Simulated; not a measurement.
# Be2B3: a trial structure relaxed

The task: take a trial cell of Be2B3 to zero force and stress.

Computed with an electronic-structure code (DFT PBE, scalar-relativistic, plane waves, PAW, unless a step's input says otherwise).

### 1 Starting point

The structure is hexagonal, space group P6/mmm (No. 191). Conventional cell: a = 3.290 Å, b = 3.290 Å, c = 3.377 Å, α = 90.00°, β = 90.00°, γ = 120.00°. Around Be (site symmetry 6mm) lie 2 Be at 1.61 to 1.77 Å and 6 B at 1.83 Å. Around B (site symmetry mmm) lie 4 B at 1.65 Å and 4 Be at 1.83 Å.

Coordinates:

```cif
data_structure
_symmetry_space_group_name_H-M 'P6/mmm'
_symmetry_Int_Tables_number 191
_cell_length_a 3.2903
_cell_length_b 3.2903
_cell_length_c 3.3768
_cell_angle_alpha 90.000
_cell_angle_beta 90.000
_cell_angle_gamma 120.000
_cell_volume 31.66
loop_
_atom_site_label
_atom_site_type_symbol
_atom_site_symmetry_multiplicity
_atom_site_Wyckoff_symbol
_atom_site_fract_x
_atom_site_fract_y
_atom_site_fract_z
_atom_site_occupancy
Be1 Be 2 e 0.00000 0.00000 0.26211 1
B1 B 3 g 0.50000 0.00000 0.50000 1
```

The cell is invented: random cell by space group and Wyckoff sites (P6/mmm, No. 191). Its size is a rough estimate.

### 2 The guess as it stands, on a coarse mesh

The input, input.yaml:

```yaml
crystal:
  lattice:
    - [3.29029131, 0.0, 0.0]
    - [-1.64514566, 2.84947586, 0.0]
    - [0.0, 0.0, 3.37675835]
  atoms:
    - { symbol: Be, position: [0.0, 0.0, 0.26210641] }
    - { symbol: Be, position: [0.0, 0.0, 0.73789359] }
    - { symbol: B, position: [0.5, 0.0, 0.5] }
    - { symbol: B, position: [0.0, 0.5, 0.5] }
    - { symbol: B, position: [0.5, 0.5, 0.5] }
basis:
  ecutwfc: 420
kpoints:
  mp_grid: { grid: [6, 6, 6] }
hamiltonian:
  xc: pbe
scf:
  occupations: { method: gaussian, width: 0.1 }
  lower_state_search: "off"
output:
  forces: true
  stress: true
  eigenvalues: true
```

Started as:

```sh
dft run input.yaml --threads 1 --pin off --max-ram 2048MiB --backend cpu --events-out ev --progress --plain --runs-dir out
```

The log of the run (excerpt; [...] marks lines left out):

```text
[...]
SCF converged after 8 iterations
Free energy (F): -648.081270 eV
[...]
E sigma→0 (E₀):  -648.077900 eV
Entropy (-TS):   -0.006740 eV (-1.348 meV/atom)
Fermi energy:    11.621070 eV
[...]
--- Forces (eV/Å), atoms counted from 1 ---
  atom   1  Be     0.00000000     0.00000000    -4.74705978
  atom   2  Be     0.00000000     0.00000000     4.74705978
  atom   3  B      0.00000000     0.00000000     0.00000000
  atom   4  B     -0.00000000     0.00000000     0.00000000
  atom   5  B     -0.00000000    -0.00000000     0.00000000
[...]
--- Stress (GPa, compression-positive) ---
       55.487218       0.000000       0.000000
        0.000000      55.487218       0.000000
        0.000000       0.000000      88.252677
  P = ⅓ Tr σ = 66.4090 GPa (664.090 kbar)
--- Band table (eV; the first three rows and the last of 28) ---
  k-point 0: bands = ["-6.3192", "1.8900", "3.2873", "3.2873", "4.9391", "7.6429", "12.6731", "12.6731", "14.7242", "17.6297", "17.6297", "20.1779"]
[...]
```

It took 0.95 s on 1 thread of Arm Neoverse V2, shared host; peak memory 0.26 GiB.

Read-out: pressure 66.4 GPa, largest force 4.75 eV/Å, gap on this mesh none (metal). A cheap, loose relaxation comes first.

### 3 Rough relaxation on the coarse mesh

Edit input.yaml of step 2 so:

```diff
@@ -24 +24,6 @@
   eigenvalues: true
+relax:
+  adjacent_minimum: "off"
+  f_tol: 0.04
+  max_steps: 70
+  cell: { stress_tol: 0.4 }
```

Started as:

```sh
dft run input.yaml --threads 1 --pin off --max-ram 2048MiB --backend cpu --events-out ev --progress --plain --runs-dir out
```

The log of the run:

```text
Warning: RAYON_NUM_THREADS=1 ignored (pool sized by the plan → 1); use --threads N
Engine: dft, aarch64-unknown-linux-gnu
Pseudopotentials: kind: paw
Pseudopotential: Be, paw, valence charge 2, recommended cutoff 420 eV (normal), Be.paw
Pseudopotential: B, paw, valence charge 3, recommended cutoff 420 eV (normal), B.paw
Functional definition: PBE
  parameter kappa = 0.804
  parameter beta = 0.06672455060314922
  exchange = pbe_x(kappa = kappa, mu = beta*pi^2/3)
  correlation = pbe_c(beta = beta)
Crystal: 5 atoms, lattice volume = 31.659 Å³
Basis set: ecut = 420 eV, 635 PW (Γ), exchange–correlation on 48×48×48 points (8 copies of the dense FFT grid, shifted against one another)
Bands: 12, of which v1, the nominal top of the filled ones, is band 7 counted from 1 (6 counted from 0)
Symmetry: 24 space group operations
Space group: P6/mmm (ITA 191), of the structure as read, at distance tolerance 3.2e-5 Å
k-points: 28 of 216
Non-local potential: Be, projectors of the file, l = 0: 2, l = 1: 2, l = 2: 1
Non-local potential: B, projectors of the file, l = 0: 2, l = 1: 2, l = 2: 1
PAW form: soft (Blöchl's): semilocal exchange-correlation on the pseudo side does not see the compensation charge
PAW one-centre angular grid: Be, 110 points (default); XC on 64 Gauss nodes
PAW one-centre angular grid: B, 110 points (default); XC on 64 Gauss nodes
Initial density: superposition of atomic densities (neutral atoms: chi_scale 0, normalization atom), corrected by the library's trained network
Initial wavefunctions: pseudopotential atomic-orbital guess
Functional: x = pbe(κ = 0.804, μ = 0.2195149727645171), c = pbe(β = 0.06672455060314922)
SCF iter   1: F=—  HF=-648.352643 eV  |F-HF|=—  |Δ(HF+E_count)|=         —  Δρ=3.47e-2  dr2=7.01e-1  ethr=1.77e-3  ⟨swp⟩=5.8  Hψ=2405  notcnv=0
preconditioner: auto → none  [metal: Δε(μ)=0.097 eV  Ē_g=13.365 eV  σ=0.100 eV  W_gap=0.49  n_scr=8 (ndim 8)  ℏωp=23.8 eV  f_vac=0.000  D(μ)=0.78/eV (n_scr^D=2)  sad-step TF]
SCF iter   2: F=—  HF=-648.174325 eV  |F-HF|=—  |Δ(HF+E_count)|=   1.78e-1  Δρ=2.03e-2  dr2=2.49e-1  ethr=1.77e-3  ⟨swp⟩=2.0  Hψ=675  notcnv=0  defer=32
SCF iter   3: F=—  HF=-648.082699 eV  |F-HF|=—  |Δ(HF+E_count)|=   9.16e-2  Δρ=3.28e-3  dr2=5.42e-3  ethr=1.77e-3  ⟨swp⟩=2.5  Hψ=575  notcnv=0  defer=32
SCF iter   4: F=—  HF=-648.081485 eV  |F-HF|=—  |Δ(HF+E_count)|=   1.21e-3  Δρ=1.19e-3  dr2=8.06e-4  ethr=4.17e-5  ⟨swp⟩=2.5  Hψ=691  notcnv=0  defer=28
SCF iter   5: F=—  HF=-648.081272 eV  |F-HF|=—  |Δ(HF+E_count)|=   2.13e-4  Δρ=4.63e-4  dr2=1.24e-4  ethr=6.20e-6  ⟨swp⟩=1.6  Hψ=383  notcnv=0  defer=28
SCF iter   6: F=—  HF=-648.081238 eV  |F-HF|=—  |Δ(HF+E_count)|=   3.43e-5  Δρ=5.63e-5  dr2=1.88e-6  ethr=9.50e-7  ⟨swp⟩=2.5  Hψ=473  notcnv=0  defer=28
SCF iter   7: F=—  HF=-648.081270 eV  |F-HF|=—  |Δ(HF+E_count)|=   3.18e-5  Δρ=6.90e-6  dr2=2.21e-8  ethr=7.69e-10  ⟨swp⟩=7.8  Hψ=1983  notcnv=0
SCF iter   8: F=-648.081270 eV  HF=-648.081270 eV  |F-HF|=8.32e-11  |Δ(HF+E_count)|=   5.96e-9  Δρ=5.88e-7  dr2=1.32e-10  ethr=1.70e-10  ⟨swp⟩=2.2  Hψ=1055  notcnv=0
SCF 1 converged in 8 iterations: F = -648.081270 eV  dr2 = 1.32e-10
relax step   1: F+E_penalty+E_count = -648.08126953 eV  Δ(F+E_penalty+E_count) = +0.000e0 eV  max|allowed force component| = 4.747e0 eV/Å  Δτ_max = 0.0000 Å  P = +66.409 GPa  Ω = 31.659 Å³  (8 SCF iters, dr2 threshold 1.00e-7 eV, accepted)
Crystal: 5 atoms, lattice volume = 34.191 Å³
Basis set: ecut = 420 eV, 647 PW (Γ), exchange–correlation on 48×48×48 points (8 copies of the dense FFT grid, shifted against one another)
Initial density: handed on by an earlier stage of this run
Initial wavefunctions: those handed on with the density
iter 1 solved again at ethr=8.45e-4 eV; its pass at ethr=3.10e-3 eV (dr2=1.10e-1 eV) is discarded
SCF iter   1: F=—  HF=-649.215289 eV  |F-HF|=—  |Δ(HF+E_count)|=         —  Δρ=1.19e-2  dr2=1.10e-1  ethr=8.45e-4  ⟨swp⟩=1.0  Hψ=2516  notcnv=0
preconditioner: auto → none  [insulator: Δε(μ)=0.124 eV  Ē_g=12.865 eV  σ=0.100 eV  W_gap=0.56  n_scr=8 (ndim 8)  ℏωp=22.9 eV  f_vac=0.000  D(μ)=0.94/eV (n_scr^D=8)  ε∞_Penn≈4.2]
SCF iter   2: F=—  HF=-649.170603 eV  |F-HF|=—  |Δ(HF+E_count)|=   4.47e-2  Δρ=3.82e-3  dr2=6.98e-3  ethr=8.44e-4  ⟨swp⟩=2.6  Hψ=636  notcnv=0
SCF iter   3: F=—  HF=-649.168566 eV  |F-HF|=—  |Δ(HF+E_count)|=   2.04e-3  Δρ=1.09e-3  dr2=6.45e-4  ethr=5.37e-5  ⟨swp⟩=2.3  Hψ=692  notcnv=0
SCF iter   4: F=—  HF=-649.168412 eV  |F-HF|=—  |Δ(HF+E_count)|=   1.54e-4  Δρ=4.16e-4  dr2=4.08e-5  ethr=4.96e-6  ⟨swp⟩=2.5  Hψ=475  notcnv=0
SCF iter   5: F=—  HF=-649.168491 eV  |F-HF|=—  |Δ(HF+E_count)|=   7.84e-5  Δρ=6.64e-5  dr2=1.05e-6  ethr=3.14e-7  ⟨swp⟩=2.2  Hψ=407  notcnv=0
SCF iter   6: F=-649.168491 eV  HF=-649.168491 eV  |F-HF|=3.29e-9  |Δ(HF+E_count)|=   5.80e-7  Δρ=7.58e-6  dr2=2.01e-8  ethr=3.85e-9  ⟨swp⟩=7.8  Hψ=1755  notcnv=0
SCF 2 converged in 6 iterations: F = -649.168491 eV  dr2 = 2.01e-8
relax step   2: F+E_penalty+E_count = -649.16849149 eV  Δ(F+E_penalty+E_count) = -1.087e0 eV  max|allowed force component| = 3.355e0 eV/Å  Δτ_max = 0.0124 Å  P = +43.404 GPa  Ω = 34.191 Å³  energy of the carried Pulay correction = -4.806e-3 eV  (6 SCF iters, dr2 threshold 5.00e-7 eV, accepted)
Crystal: 5 atoms, lattice volume = 37.215 Å³
Basis set: ecut = 420 eV, 733 PW (Γ), exchange–correlation on 48×48×48 points (8 copies of the dense FFT grid, shifted against one another)
iter 1 solved again at ethr=1.37e-3 eV; its pass at ethr=3.10e-3 eV (dr2=1.78e-1 eV) is discarded
SCF iter   1: F=—  HF=-650.120441 eV  |F-HF|=—  |Δ(HF+E_count)|=         —  Δρ=1.40e-2  dr2=1.78e-1  ethr=1.37e-3  ⟨swp⟩=1.0  Hψ=2553  notcnv=0
preconditioner: auto → none  [insulator: Δε(μ)=0.120 eV  Ē_g=12.166 eV  σ=0.100 eV  W_gap=0.57  n_scr=8 (ndim 8)  ℏωp=21.9 eV  f_vac=0.000  D(μ)=0.54/eV (n_scr^D=0)  ε∞_Penn≈4.3]
SCF iter   2: F=—  HF=-650.049073 eV  |F-HF|=—  |Δ(HF+E_count)|=   7.14e-2  Δρ=4.25e-3  dr2=1.06e-2  ethr=1.37e-3  ⟨swp⟩=2.6  Hψ=631  notcnv=0
SCF iter   3: F=—  HF=-650.045649 eV  |F-HF|=—  |Δ(HF+E_count)|=   3.42e-3  Δρ=1.25e-3  dr2=9.80e-4  ethr=8.12e-5  ⟨swp⟩=2.3  Hψ=706  notcnv=0
SCF iter   4: F=—  HF=-650.045378 eV  |F-HF|=—  |Δ(HF+E_count)|=   2.72e-4  Δρ=4.19e-4  dr2=3.32e-5  ethr=7.54e-6  ⟨swp⟩=2.6  Hψ=479  notcnv=0
SCF iter   5: F=—  HF=-650.045578 eV  |F-HF|=—  |Δ(HF+E_count)|=   2.01e-4  Δρ=4.77e-5  dr2=5.67e-7  ethr=2.55e-7  ⟨swp⟩=2.2  Hψ=422  notcnv=0
SCF iter   6: F=-650.045579 eV  HF=-650.045579 eV  |F-HF|=8.32e-9  |Δ(HF+E_count)|=   2.81e-7  Δρ=4.89e-6  dr2=1.45e-8  ethr=3.85e-9  ⟨swp⟩=8.1  Hψ=1776  notcnv=0
SCF 3 converged in 6 iterations: F = -650.045579 eV  dr2 = 1.45e-8
relax step   3: F+E_penalty+E_count = -650.04557874 eV  Δ(F+E_penalty+E_count) = -8.771e-1 eV  max|allowed force component| = 6.740e-1 eV/Å  Δτ_max = 0.0423 Å  P = +21.901 GPa  Ω = 37.215 Å³  energy of the carried Pulay correction = -1.009e-2 eV  (6 SCF iters, dr2 threshold 5.00e-7 eV, accepted)
[... from here on, the SCF cycles and remarks between the steps are left out ...]
relax step   4: F+E_penalty+E_count = -650.42281651 eV  Δ(F+E_penalty+E_count) = -3.772e-1 eV  max|allowed force component| = 3.593e-1 eV/Å  Δτ_max = 0.0082 Å  P = +11.445 GPa  Ω = 39.539 Å³  energy of the carried Pulay correction = -1.384e-2 eV  (5 SCF iters, dr2 threshold 5.00e-7 eV, accepted)
relax step   5: F+E_penalty+E_count = -650.63518967 eV  Δ(F+E_penalty+E_count) = -2.124e-1 eV  max|allowed force component| = 1.339e-1 eV/Å  Δτ_max = 0.0093 Å  P = +4.984 GPa  Ω = 41.527 Å³  energy of the carried Pulay correction = -1.687e-2 eV  (5 SCF iters, dr2 threshold 5.00e-7 eV, accepted)
relax step   6: F+E_penalty+E_count = -650.73770285 eV  Δ(F+E_penalty+E_count) = -1.025e-1 eV  max|allowed force component| = 6.928e-2 eV/Å  Δτ_max = 0.0085 Å  P = +1.994 GPa  Ω = 43.076 Å³  energy of the carried Pulay correction = -1.912e-2 eV  (5 SCF iters, dr2 threshold 5.00e-7 eV, accepted)
relax step   7: F+E_penalty+E_count = -650.76462258 eV  Δ(F+E_penalty+E_count) = -2.692e-2 eV  max|allowed force component| = 1.234e-1 eV/Å  Δτ_max = 0.0124 Å  P = -0.487 GPa  Ω = 44.574 Å³  energy of the carried Pulay correction = -2.121e-2 eV  (5 SCF iters, dr2 threshold 5.00e-7 eV, accepted)
relax step   8: F+E_penalty+E_count = -650.76453510 eV  Δ(F+E_penalty+E_count) = +8.748e-5 eV  max|allowed force component| = 1.612e-1 eV/Å  Δτ_max = 0.0107 Å  P = +0.035 GPa  Ω = 44.425 Å³  energy of the carried Pulay correction = -2.100e-2 eV  (5 SCF iters, dr2 threshold 5.00e-7 eV, rejected (line search))
relax step   9: F+E_penalty+E_count = -650.76566796 eV  Δ(F+E_penalty+E_count) = -1.045e-3 eV  max|allowed force component| = 1.290e-2 eV/Å  Δτ_max = 0.0041 Å  P = -0.154 GPa  Ω = 44.479 Å³  energy of the carried Pulay correction = -2.108e-2 eV  (6 SCF iters, accepted)
relax step  10: F+E_penalty+E_count = -650.88710393 eV  Δ(F+E_penalty+E_count) = -1.214e-1 eV  max|allowed force component| = 4.305e-2 eV/Å  Δτ_max = 0.0000 Å  P = +1.630 GPa  Ω = 44.479 Å³  stress off target by 3.64e0 GPa  SCF on the basis re-selected at this cell (its energy is not comparable with the rows above)  (6 SCF iters)
relax step  11: F+E_penalty+E_count = -650.89785431 eV  Δ(F+E_penalty+E_count) = -1.075e-2 eV  max|allowed force component| = 5.156e-3 eV/Å  Δτ_max = 0.0003 Å  P = +0.482 GPa  Ω = 45.283 Å³  energy of the carried Pulay correction = -9.543e-4 eV  (5 SCF iters, dr2 threshold 5.00e-7 eV, accepted)
relax step  12: F+E_penalty+E_count = -650.89817226 eV  Δ(F+E_penalty+E_count) = -3.179e-4 eV  max|allowed force component| = 2.112e-3 eV/Å  Δτ_max = 0.0004 Å  P = -0.041 GPa  Ω = 45.579 Å³  energy of the carried Pulay correction = -1.342e-3 eV  (4 SCF iters, dr2 threshold 5.00e-7 eV, accepted)
iter 1 solved again at ethr=1.18e-6 eV; its pass at ethr=3.10e-3 eV (dr2=1.53e-4 eV) is discarded
SCF iter   1: F=—  HF=-650.899572 eV  |F-HF|=—  |Δ(HF+E_count)|=         —  Δρ=8.12e-5  dr2=8.15e-7  ethr=1.18e-6  ⟨swp⟩=3.3  Hψ=3246  notcnv=0
preconditioner: auto → none  [metal: Δε(μ)=0.051 eV  Ē_g=11.154 eV  σ=0.100 eV  W_gap=0.27  n_scr=8 (ndim 8)  ℏωp=19.8 eV  f_vac=0.000  D(μ)=1.20/eV (n_scr^D=8)]
SCF iter   2: F=—  HF=-650.899709 eV  |F-HF|=—  |Δ(HF+E_count)|=   1.38e-4  Δρ=4.25e-5  dr2=1.82e-7  ethr=6.27e-9  ⟨swp⟩=2.2  Hψ=518  notcnv=0
SCF iter   3: F=—  HF=-650.899710 eV  |F-HF|=—  |Δ(HF+E_count)|=   6.87e-7  Δρ=2.37e-5  dr2=3.23e-8  ethr=1.40e-9  ⟨swp⟩=2.3  Hψ=490  notcnv=0
SCF iter   4: F=—  HF=-650.899710 eV  |F-HF|=—  |Δ(HF+E_count)|=   2.88e-7  Δρ=1.01e-5  dr2=5.86e-9  ethr=2.48e-10  ⟨swp⟩=2.4  Hψ=526  notcnv=0
SCF iter   5: F=-650.899710 eV  HF=-650.899710 eV  |F-HF|=2.80e-9  |Δ(HF+E_count)|=   6.05e-8  Δρ=2.17e-6  dr2=2.70e-10  ethr=2.46e-11  ⟨swp⟩=5.0  Hψ=1348  notcnv=0
SCF 13 converged in 5 iterations: F = -650.899710 eV  dr2 = 2.70e-10
relax step  13: F+E_penalty+E_count = -650.89971048 eV  Δ(F+E_penalty+E_count) = -1.538e-3 eV  max|allowed force component| = 2.313e-3 eV/Å  Δτ_max = 0.0000 Å  P = -0.035 GPa  Ω = 45.579 Å³  stress off target by 6.22e-2 GPa  SCF on the basis re-selected at this cell (its energy is not comparable with the rows above)  (5 SCF iters)
basis re-selected at this cell: Δ(F+E_penalty+E_count) = -1.538e-3 eV, ΔP = +0.006 GPa vs the last step (what re-selecting the basis moved, of the pressure what is left beyond the Pulay correction that the steps carried, after the strain that the cell walked since its last selection, with what the two solves' SCF thresholds leave and, on support functions, any second-order correction that the steps lacked; it is no measure of the basis error at this ecutwfc). This SCF's stress stands 6.22e-2 GPa from its target on what of the cell is left free (relax.cell.stress_tol is 4.00e-1 GPa) and its largest allowed force component is 2.31e-3 eV/Å (relax.f_tol is 4.00e-2 eV/Å): within both
SCF converged after 5 iterations
Free energy (F): -650.899710 eV
Harris-Foulkes:  -650.899710 eV  (|F-HF|=2.80e-9)
Internal energy: -650.893710 eV  (E = F + TS)
E sigma→0 (E₀):  -650.896710 eV
Entropy (-TS):   -0.006000 eV (-1.200 meV/atom)
Fermi energy:    6.759640 eV
--- Per-component energies (eV) ---
  E_band       = 1.810309
  E_kinetic    = 188.872492
  E_local      = -222.611617  (includes V_loc(G=0)·N_el)
  E_nonlocal   = 42.874678
  E_hartree    = 79.056889
  E_xc         = -134.744682
  E_vxc        = -154.470086  (∫ρ·V_xc dr)
  E_paw        = -355.052509  (= ΣΔE_a)
  E_vpaw       = -10.968851  (= ΣTr[D̂ρ^β])
  E_aug_tail   = -0.000012  (compensation charges beyond the density's cutoff)
  E_ewald      = -249.288949
  E_smearing   = -0.006000  (= −TS)
  E_closure    = -0.000000  (closes the sum)
  Σ components = -650.899710   (vs F -650.899710, Δ=0.00e0)
--- Forces (eV/Å), atoms counted from 1 ---
  atom   1  Be     0.00000000     0.00000000    -0.00231340
  atom   2  Be     0.00000000     0.00000000     0.00231340
  atom   3  B      0.00000000     0.00000000     0.00000000
  atom   4  B     -0.00000000     0.00000000     0.00000000
  atom   5  B      0.00000000     0.00000000     0.00000000
  max |Σ_I F_I| component: 1.18e-30 eV/Å
--- Stress (GPa, compression-positive) ---
       -0.062164      -0.000000       0.000000
        0.000000      -0.062164       0.000000
        0.000000       0.000000       0.019260
  P = ⅓ Tr σ = -0.0350 GPa (-0.350 kbar)
--- Band table (eV; the first three rows and the last of 28) ---
  k-point 0: bands = ["-8.5109", "-0.9396", "0.0498", "1.9896", "1.9896", "3.7358", "8.9551", "8.9551", "10.2346", "12.5110", "12.5110", "13.6355"]
  k-point 1: bands = ["-8.4848", "-0.9370", "-0.3695", "2.0135", "2.0135", "4.4991", "8.9949", "8.9949", "10.2204", "12.4027", "12.4027", "12.8328"]
  k-point 2: bands = ["-8.4310", "-0.9846", "-0.9310", "2.0627", "2.0627", "6.0169", "9.0801", "9.0801", "10.1499", "11.9451", "11.9451", "12.1867"]
  k-point 27: bands = ["-4.7275", "-4.7275", "-3.6887", "2.9025", "2.9025", "4.8845", "6.3324", "6.3324", "10.6677", "14.4691", "14.4691", "15.3568"]
--- Relaxed structure (11 steps of the walk, 10 accepted, 2 SCFs on fresh bases) ---
  F+E_penalty+E_count = -650.89971048 eV   max|allowed force component| = 2.313e-3 eV/Å   (the final SCF, on the basis selected at the relaxed cell)
  cell:  # Å, volume = 45.5789 Å³
    - [3.4278124711561215, 3.0074060692569566e-9, 0.0]
    - [-1.713906238182551, 2.9685726779266117, 0.0]
    - [0.0, 0.0, 4.4791849891285045]
  atoms:
    - { symbol: Be, position: [-1.8718915482896628e-35, -2.384093525866431e-35, 0.23570354868508694] }
    - { symbol: Be, position: [-6.51761797619748e-36, -5.53560290577367e-36, 0.7642964513149131] }
    - { symbol: B, position: [0.5, 1.0339757656912846e-25, 0.5] }
    - { symbol: B, position: [0.0, 0.5, 0.5] }
    - { symbol: B, position: [0.5, 0.49999999999999994, 0.5] }
```

Run time: 12 s. Hardware: 1 thread of Arm Neoverse V2, shared host; peak memory 0.29 GiB.

Step by step:

```
step  E - E(step 1) (eV/cell)  largest force component (eV/Å)  pressure (GPa)  volume (Å³)
   1                   0.0000                          4.7471           66.41        31.66
   2                  -1.0872                          3.3552           43.40        34.19
   3                  -1.9643                          0.6740           21.90        37.21
   4                  -2.3415                          0.3593           11.45        39.54
   5                  -2.5539                          0.1339            4.98        41.53
   6                  -2.6564                          0.0693            1.99        43.08
   7                  -2.6834                          0.1234           -0.49        44.57
   8                  -2.6833                          0.1612            0.03        44.42
   9                  -2.6844                          0.0129           -0.15        44.48
  10                  -2.8058                          0.0431            1.63        44.48
  11                  -2.8166                          0.0052            0.48        45.28
  12                  -2.8169                          0.0021           -0.04        45.58
  13                  -2.8184                          0.0023           -0.04        45.58
```

Step 1 is the start. Steps 10, 13 each repeat the geometry before them on a plane-wave basis chosen anew, so the energy can jump there without any move. Step 8 was tried and not accepted.

|  | before | after | change |
| --- | --- | --- | --- |
| a (Å) | 3.290 | 3.428 | +4.2 % |
| b (Å) | 3.290 | 3.428 | +4.2 % |
| c (Å) | 3.377 | 4.479 | +32.6 % |
| volume (Å³/atom) | 6.33 | 9.12 | +44.0 % |
| shortest distance (Å) | 1.607 | 1.714 | +6.7 % |
| space group (0.01 Å) | P6/mmm | P6/mmm | same |

Forces and stress were held to the start's 24 operations: a distortion of lower symmetry was not tested.

(Continued in part 2 of 2.)
